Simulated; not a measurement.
**Si3Sn: one candidate of a structure search**

Aim: relax a trial structure of Si3Sn and see where it ends.

Method: DFT PBE, scalar-relativistic, plane waves, PAW.

## (1) The structure to begin with

Symmetry: Cmmm, No. 65, orthorhombic system. The conventional cell has a = 4.084 Å, b = 4.417 Å, c = 8.167 Å, α = 90.00°, β = 90.00°, γ = 90.00°. Si (site symmetry mm2) has 8 Si at 2.89 to 3.01 Å and 4 Sn at 2.89 to 3.01 Å as nearest neighbours. Si (site symmetry mmm) is surrounded by 12 Si at 2.89 to 3.01 Å. Sn (site symmetry mmm) has 8 Si at 2.89 to 3.01 Å and 4 Sn at 3.01 Å as nearest neighbours.

As a file:

```cif
data_structure
_symmetry_space_group_name_H-M 'Cmmm'
_symmetry_Int_Tables_number 65
_cell_length_a 4.0837
_cell_length_b 4.4170
_cell_length_c 8.1674
_cell_angle_alpha 90.000
_cell_angle_beta 90.000
_cell_angle_gamma 90.000
_cell_volume 147.32
loop_
_atom_site_label
_atom_site_type_symbol
_atom_site_symmetry_multiplicity
_atom_site_Wyckoff_symbol
_atom_site_fract_x
_atom_site_fract_y
_atom_site_fract_z
_atom_site_occupancy
Si1 Si 4 k 0.00000 0.00000 0.75000 1
Si2 Si 2 c 0.50000 0.00000 0.50000 1
Sn1 Sn 2 b 0.50000 0.00000 0.00000 1
```

The start is an ordering of an alloy on its end members' structure types: elements ordered on the sites of the In type, Si/Sn on In (Cmmm, No. 65).

## (2) A first look at the guess

input.yaml

```yaml
crystal:
  lattice:
    - [2.04184281, -2.20848782, 0.0]
    - [2.04184281, 2.20848782, 0.0]
    - [0.0, 0.0, 8.16737124]
  atoms:
    - { symbol: Si, position: [0.0, 0.0, 0.75] }
    - { symbol: Si, position: [0.0, 0.0, 0.25] }
    - { symbol: Si, position: [0.5, 0.5, 0.5] }
    - { symbol: Sn, position: [0.5, 0.5, 0.0] }
basis:
  ecutwfc: 420
kpoints:
  mp_grid: { grid: [6, 6, 2] }
hamiltonian:
  xc: pbe
scf:
  occupations: { method: gaussian, width: 0.1 }
  lower_state_search: "off"
output:
  forces: true
  stress: true
  eigenvalues: true
```

Run with:

```
> dft run input.yaml --threads 1 --pin off --max-ram 2560MiB --backend cpu --events-out ev --progress --plain --runs-dir out
```

The log of the run (excerpt; [...] marks lines left out):

```text
Warning: RAYON_NUM_THREADS=1 ignored (pool sized by the plan → 1); use --threads N
[...]
Pseudopotentials: kind: paw
Pseudopotential: Si, paw, valence charge 4, recommended cutoff 420 eV (normal), Si.paw
Pseudopotential: Sn, paw, valence charge 14, recommended cutoff 420 eV (normal), Sn.paw
Functional definition: PBE
[...]
Crystal: 4 atoms, lattice volume = 73.660 Å³
Basis set: ecut = 420 eV, 1419 PW (Γ), exchange–correlation on 48×48×120 points (8 copies of the dense FFT grid, shifted against one another)
Bands: 17, of which v1, the nominal top of the filled ones, is band 13 counted from 1 (12 counted from 0)
Symmetry: 8 space group operations
Space group: Cmmm (ITA 65), of the structure as read, at distance tolerance 4.2e-5 Å
[...]
SCF converged after 6 iterations
Free energy (F): -7928.709660 eV
[...]
E sigma→0 (E₀):  -7928.699423 eV
Entropy (-TS):   -0.020474 eV (-5.119 meV/atom)
Fermi energy:    10.220395 eV
[...]
--- Forces (eV/Å), atoms counted from 1 ---
  atom   1  Si    -0.00000000     0.00000000    -1.40764138
  atom   2  Si     0.00000000    -0.00000000     1.40764138
  atom   3  Si    -0.00000000     0.00000000     0.00000000
  atom   4  Sn     0.00000000    -0.00000000     0.00000000
[...]
--- Stress (GPa, compression-positive) ---
        4.672045      -0.000000      -0.000000
       -0.000000       2.107459      -0.000000
       -0.000000      -0.000000      -4.339936
  P = ⅓ Tr σ = 0.8132 GPa (8.132 kbar)
--- Band table (eV; the first three rows and the last of 26) ---
[... band rows left out ...]
[...]
```

Wall time 5.5 s (1 thread of Intel Xeon at 2.50GHz (Skylake/Cascade Lake), shared host); peak memory 0.37 GiB.

Read-out: pressure 0.8 GPa, largest force 1.41 eV/Å, gap on this mesh none (metal). A guess like this is first relaxed loosely on the coarse mesh.

(Continued in part 2 of 4.)
